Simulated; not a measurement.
# TlBi: how the settings move a single-point run

How sensitive is a single-point run of TlBi to its settings? A reference run comes first, then six runs with altered input. The cell is built on a prototype (rocksalt) and needn't be the phase found in nature.

Method: reference: DFT, PBE, plane waves, PAW.

1 further run of the same task is left out (it didn't finish).

### 1 The system as given

Symmetry: Fm-3m, No. 225, cubic system. The conventional cell has a = 6.379 Å, b = 6.379 Å, c = 6.379 Å, α = 90.00°, β = 90.00°, γ = 90.00°. Around Tl (site symmetry m-3m) lie 6 Bi at 3.19 Å. Around Bi (site symmetry m-3m) lie 6 Tl at 3.19 Å.

As a file:

```cif
data_structure
_symmetry_space_group_name_H-M 'P 1'
_symmetry_Int_Tables_number 1
_cell_length_a 4.5106
_cell_length_b 4.5106
_cell_length_c 4.5106
_cell_angle_alpha 60.000
_cell_angle_beta 60.000
_cell_angle_gamma 60.000
_cell_volume 64.89
loop_
_atom_site_label
_atom_site_type_symbol
_atom_site_fract_x
_atom_site_fract_y
_atom_site_fract_z
_atom_site_occupancy
Tl1 Tl 0.00000 0.00000 0.00000 1
Bi1 Bi 0.50000 0.50000 0.50000 1
```

### 2 Baseline

File input.yaml:

```yaml
crystal:
  lattice:
    - [0.0, 3.1894653633, 3.1894653633]
    - [3.1894653633, 0.0, 3.1894653633]
    - [3.1894653633, 3.1894653633, 0.0]
  atoms:
    - { symbol: Tl, position: [0.0, 0.0, 0.0] }
    - { symbol: Bi, position: [0.5, 0.5, 0.5] }
kpoints:
  mp_grid: { grid: [6, 6, 6] }
hamiltonian:
  xc: pbe
scf:
  occupations: { method: fermi_dirac, width: 0.02 }
  n_extra_bands: 4
output:
  forces: true
  stress: true
  eigenvalues: true
```

Started as:

```
> dft run input.yaml --threads 4 --pin off --max-ram 3686MiB --backend cpu --events-out ev --progress --plain --runs-dir out
```

### 3 Variant: n_extra_bands 24

input.yaml, as its differences from that of step 2:

```diff
@@ -14,3 +14,3 @@
   occupations: { method: fermi_dirac, width: 0.02 }
-  n_extra_bands: 4
+  n_extra_bands: 24
 output:
```

### 4 Variant: occupations.width 0.2

input.yaml, as its differences from that of step 2:

```diff
@@ -13,3 +13,3 @@
 scf:
-  occupations: { method: fermi_dirac, width: 0.02 }
+  occupations: { method: fermi_dirac, width: 0.2 }
   n_extra_bands: 4
```

### 5 Variant: mp_grid.shift [0, 0, 0.5]

input.yaml, as its differences from that of step 2:

```diff
@@ -9,3 +9,3 @@
 kpoints:
-  mp_grid: { grid: [6, 6, 6] }
+  mp_grid: { grid: [6, 6, 6], shift: [0, 0, 0.5] }
 hamiltonian:
```

### 6 Changed: pseudopotentials.kind nc

input.yaml, as its differences from that of step 2:

```diff
@@ -12,2 +12,3 @@
   xc: pbe
+  pseudopotentials: { kind: nc }
 scf:
```

### 7 A further run, with the input changed

input.yaml, as its differences from that of step 2:

```diff
@@ -15,2 +15,3 @@
   n_extra_bands: 4
+  max_iter: 72
 output:
@@ -19 +20,4 @@
   eigenvalues: true
+magnetization:
+  spin_polarized: true
+  initial_magnetization: 6.0
```

### 9 Changing settings: xc lda

input.yaml, as its differences from that of step 2:

```diff
@@ -11,3 +11,3 @@
 hamiltonian:
-  xc: pbe
+  xc: lda
 scf:
```

(Steps that only read results are left out.)

Q: Predict the outcome of this session. Wanted: for each run, ending; energy change; pressure; gap; force.

The runs gave:

```
                                              run     ending        energy change  pressure (GPa)  gap (eV)  force (eV/Å)  cycles    time
                                        reference  converged                    0             1.3      0.00          0.00       6  0.84 s
                              1: n_extra_bands 24  converged         0.0 meV/atom             1.3      0.00          0.00       6   1.2 s
                         2: occupations.width 0.2  converged  -9.6 meV/atom (σ→0)             1.6      0.00          0.00       6  0.84 s
                     3: mp_grid.shift [0, 0, 0.5]  converged       -20.6 meV/atom             1.1      0.00          0.00       6   1.1 s
                      4: pseudopotentials.kind nc  converged       not comparable             1.3      0.00          0.00       7   2.7 s
5: spin_polarized true, initial_magnetization 6.0  converged         0.0 meV/atom             1.3      0.00          0.00      18   2.9 s
                                        6: xc lda  converged       not comparable            -2.9      0.00          0.00       6  0.85 s
```

Residual by cycle in the longest SCF loop of each run; runs are numbered as in the table. The quantity is the density residual dr2, in eV.

```
cycle  reference    run 1    run 2    run 3    run 4    run 5   run 6
    1    0.00643  0.00679  0.00469  0.00444    0.426    0.241  0.0144
    3     1.7e-4   1.9e-4   1.4e-4   6.1e-5  0.00466   0.0163  1.0e-5
    4     5.5e-6   6.9e-6   1.2e-5   2.9e-6   4.4e-4  0.00124  2.3e-6
    6     6.4e-8   9.2e-8   6.7e-8   1.3e-8   5.6e-7   9.0e-5  1.4e-8
    7          -        -        -        -   5.4e-9   9.7e-5       -
    9          -        -        -        -        -  0.00226       -
   10          -        -        -        -        -   2.2e-4       -
   12          -        -        -        -        -   1.5e-5       -
   13          -        -        -        -        -   8.2e-6       -
   15          -        -        -        -        -   5.1e-9       -
   16          -        -        -        -        -  7.4e-10       -
   18          -        -        -        -        -  5.6e-14       -
```

Of the variants the dearest is «spin_polarized true, initial_magnetization 6.0» (2.9 s), the cheapest «occupations.width 0.2» (0.84 s), on a shared host.

Time and hardware: 7 timed runs behind this (inputs of 2 atoms) took 0.84 to 2.9 s of wall time each (median 1.1 s), on 4 threads of Arm Neoverse N1. Of these: PBE single point, 0.84 s. The machines were shared, and the program was a development build.
